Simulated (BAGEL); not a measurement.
# GeF4 (tetrafluorogermane): PBE0/def2-SVP (density fitting with cc-pvqz-jkfit)

Aim: the energy change on altering one bond length of GeF4 (tetrafluorogermane) at PBE0/def2-SVP (density fitting with cc-pvqz-jkfit), from 2 runs. 

The results are computed with BAGEL 1.2.2.

8 further runs of the same task are left out: 6 that didn't finish, 2 set aside as unsound or not needed.

### Step 1. The system as given

GeF4: 5 atoms, total charge 0, spin state singlet. SMILES: `[F][Ge]([F])([F])[F]`. Geometry: relaxed at PBE0-D4/def2-TZVP.

Bond lengths: F1–Ge2 1.691 Å, Ge2–F3 1.691 Å, Ge2–F4 1.692 Å, Ge2–F5 1.691 Å. Angles: F1–Ge2–F3 109.5°, F1–Ge2–F4 109.5°, F1–Ge2–F5 109.5°, F3–Ge2–F4 109.5°, F3–Ge2–F5 109.5°, F4–Ge2–F5 109.5°.

### Step 2. The energy at PBE0/def2-SVP (density fitting with cc-pvqz-jkfit)

File calc.json:

```json
{ "bagel" : [

{
  "title" : "molecule",
  "basis" : "svp",
  "df_basis" : "cc-pvqz-jkfit",
  "angstrom" : true,
  "geometry" : [
    { "atom" : "F", "xyz" : [      -0.454480,       0.095450,       1.626500 ] },
    { "atom" : "Ge", "xyz" : [       0.000000,       0.000000,       0.000000 ] },
    { "atom" : "F", "xyz" : [       1.278170,      -1.095570,      -0.164850 ] },
    { "atom" : "F", "xyz" : [      -1.316060,      -0.525960,      -0.923330 ] },
    { "atom" : "F", "xyz" : [       0.492370,       1.526090,      -0.538320 ] }
  ]
},

{ "title" : "ks", "xc_func" : "pbe0" },

{ "title" : "print", "file" : "orbitals.molden", "orbitals" : true }

]}
```

On the command line:

```
BAGEL_NUM_THREADS=1 BAGEL calc.json > calc.out
```

Standard output:

```text
* using 1 threads per process

  ===============================================================
  ===============================================================

  *** Geometry ***

  { "atom" : "F", "xyz" : [     -0.858843,      0.180374,      3.073640 ] },
  { "atom" : "Ge", "xyz" : [      0.000000,      0.000000,      0.000000 ] },
  { "atom" : "F", "xyz" : [      2.415391,     -2.070327,     -0.311521 ] },
  { "atom" : "F", "xyz" : [     -2.486993,     -0.993920,     -1.744841 ] },
  { "atom" : "F", "xyz" : [      0.930444,      2.883892,     -1.017277 ] },

  Number of auxiliary basis functions:      642

  Since a DF basis is specified, we compute 2- and 3-index integrals:
    o Being stored without compression. Storage requirement is 0.040 GB

  Number of basis functions:       88
  Number of electrons      :       68

    * METHOD: MOLECULE                             0.28

  *** Kohn-Sham DFT ***

    * Removing 8226 points whose weight is below 1.00e-10
    * Grid points: 66304

  === Nuclear Repulsion ===
   453.5041444937

       - DIIS with orbital gradients will be used.

  === KS iteration (pbe0 / svp) ===
      0      -2389.61934786          0.15617654           0.30
      1      -2215.97044429          0.26760441           0.29
      2      -2362.88639239          0.14002041           0.28
      3      -2465.13774715          0.11265865           0.28
      4      -2399.22959642          0.18666515           0.29
      5      -2401.86944471          0.18082168           0.28
      6      -2402.05666871          0.18103973           0.29
      7      -2403.15462018          0.18470599           0.29
      8      -2447.73316691          0.17488632           0.29
      9      -2466.48512494          0.10529014           0.29
     10      -2466.93082986          0.10598611           0.29
     11      -2474.23671416          0.04377786           0.29
     12      -2473.57666335          0.05656389           0.29
     13      -2475.24860593          0.01051531           0.29
     14      -2475.28996390          0.00321783           0.28
     15      -2475.29508331          0.00111430           0.29
     16      -2475.29570396          0.00020000           0.29
     17      -2475.29570491          0.00018840           0.29
     18      -2475.29572443          0.00002437           0.29
     19      -2475.29572469          0.00001000           0.29
     20      -2475.29572475          0.00000223           0.29
     21      -2475.29572475          0.00000147           0.29
     22      -2475.29572475          0.00000039           0.29
     23      -2475.29572475          0.00000014           0.29
     24      -2475.29572475          0.00000012           0.29
     25      -2475.29572475          0.00000002           0.28
     26      -2475.29572475          0.00000001           0.29
    * SCF iteration converged.

    * Permanent dipole moment:
           (    0.000000,     0.000010,     0.000002) a.u.

    * METHOD: KS                                   8.04

    * METHOD: PRINT                                0.01

  ===============================================================
```

Wall time 8.7 s (1 thread of Intel Xeon 6975P-C (Granite Rapids), shared host); peak memory 0.36 GiB.

### Step 3. The distorted shape, same level

File input.json:

```json
{ "bagel" : [

{
  "title" : "molecule",
  "basis" : "svp",
  "df_basis" : "cc-pvqz-jkfit",
  "angstrom" : true,
  "geometry" : [
    { "atom" : "F", "xyz" : [      -0.646188,       0.259770,       1.651225 ] },
    { "atom" : "Ge", "xyz" : [      -0.191708,       0.164320,       0.024725 ] },
    { "atom" : "F", "xyz" : [       1.278170,      -1.095570,      -0.164850 ] },
    { "atom" : "F", "xyz" : [      -1.507768,      -0.361640,      -0.898605 ] },
    { "atom" : "F", "xyz" : [       0.300662,       1.690410,      -0.513595 ] }
  ]
},

{
  "title" : "ks",
  "xc_func" : "pbe0"
},

{
  "title" : "print",
  "file" : "orbitals.molden",
  "orbitals" : true
}

]}
```

On the command line:

```
BAGEL_NUM_THREADS=1 BAGEL input.json > input.out
```

Standard output:

```text
* using 1 threads per process

  ===============================================================
  ===============================================================

  *** Geometry ***

  { "atom" : "F", "xyz" : [     -1.221118,      0.490894,      3.120363 ] },
  { "atom" : "Ge", "xyz" : [     -0.362276,      0.310520,      0.046723 ] },
  { "atom" : "F", "xyz" : [      2.415391,     -2.070327,     -0.311521 ] },
  { "atom" : "F", "xyz" : [     -2.849269,     -0.683401,     -1.698117 ] },
  { "atom" : "F", "xyz" : [      0.568169,      3.194412,     -0.970554 ] },

  Number of auxiliary basis functions:      642

  Since a DF basis is specified, we compute 2- and 3-index integrals:
    o Being stored without compression. Storage requirement is 0.040 GB

  Number of basis functions:       88
  Number of electrons      :       68

    * METHOD: MOLECULE                             0.29

  *** Kohn-Sham DFT ***

    * Removing 7934 points whose weight is below 1.00e-10
    * Grid points: 66596

  === Nuclear Repulsion ===
   438.4527745204

       - DIIS with orbital gradients will be used.

  === KS iteration (pbe0 / svp) ===
      0      -2380.65927724          0.15718904           0.29
      1      -2124.37157141          0.25428098           0.28
      2      -2379.13545942          0.16830715           0.28
      3      -2445.53374054          0.17216130           0.28
      4      -2472.38874485          0.07188170           0.27
      5      -2474.37175366          0.04831802           0.28
      6      -2474.69170978          0.03356868           0.28
      7      -2475.09602390          0.01770429           0.28
      8      -2475.25034802          0.00624717           0.28
      9      -2475.26671114          0.00242987           0.27
     10      -2475.26999963          0.00028376           0.28
     11      -2475.27003252          0.00012160           0.28
     12      -2475.27004054          0.00002986           0.28
     13      -2475.27004103          0.00000778           0.27
     14      -2475.27004105          0.00000342           0.28
     15      -2475.27004106          0.00000070           0.27
     16      -2475.27004106          0.00000044           0.28
     17      -2475.27004106          0.00000015           0.28
     18      -2475.27004106          0.00000007           0.28
     19      -2475.27004106          0.00000001           0.28
     20      -2475.27004106          0.00000001           0.28
     21      -2475.27004106          0.00000000           0.27
    * SCF iteration converged.

    * Permanent dipole moment:
           (    0.262272,    -0.224787,    -0.033827) a.u.

    * METHOD: KS                                   6.35

    * METHOD: PRINT                                0.01

  ===============================================================
```

It took 6.9 s on 1 thread of Intel Xeon 6975P-C (Granite Rapids), shared host; peak memory 0.36 GiB.

### Step 4. Summary of results

At PBE0/def2-SVP (density fitting with cc-pvqz-jkfit):

| quantity | value |
| --- | --- |
| first shape: total energy | -2475.29572 Eh |
| first shape: dipole moment | 0.00 D |
| first shape: HOMO energy | -12.50 eV |
| first shape: LUMO energy | -1.64 eV |
| first shape: HOMO–LUMO gap | 10.86 eV |
| distorted shape: total energy | -2475.27004 Eh |
| distorted shape: dipole moment | 0.88 D |
| distorted shape: HOMO energy | -11.47 eV |
| distorted shape: LUMO energy | -2.79 eV |
| distorted shape: HOMO–LUMO gap | 8.68 eV |
| energy change with the Ge2–F3 bond stretched from 1.691 to 1.945 Å | 0.699 eV |

In words: With the Ge2–F3 bond stretched from 1.691 to 1.945 Å the energy rises by 0.70 eV (67.4 kJ/mol). The first shape isn't relaxed at this level, so the change isn't measured from a minimum.
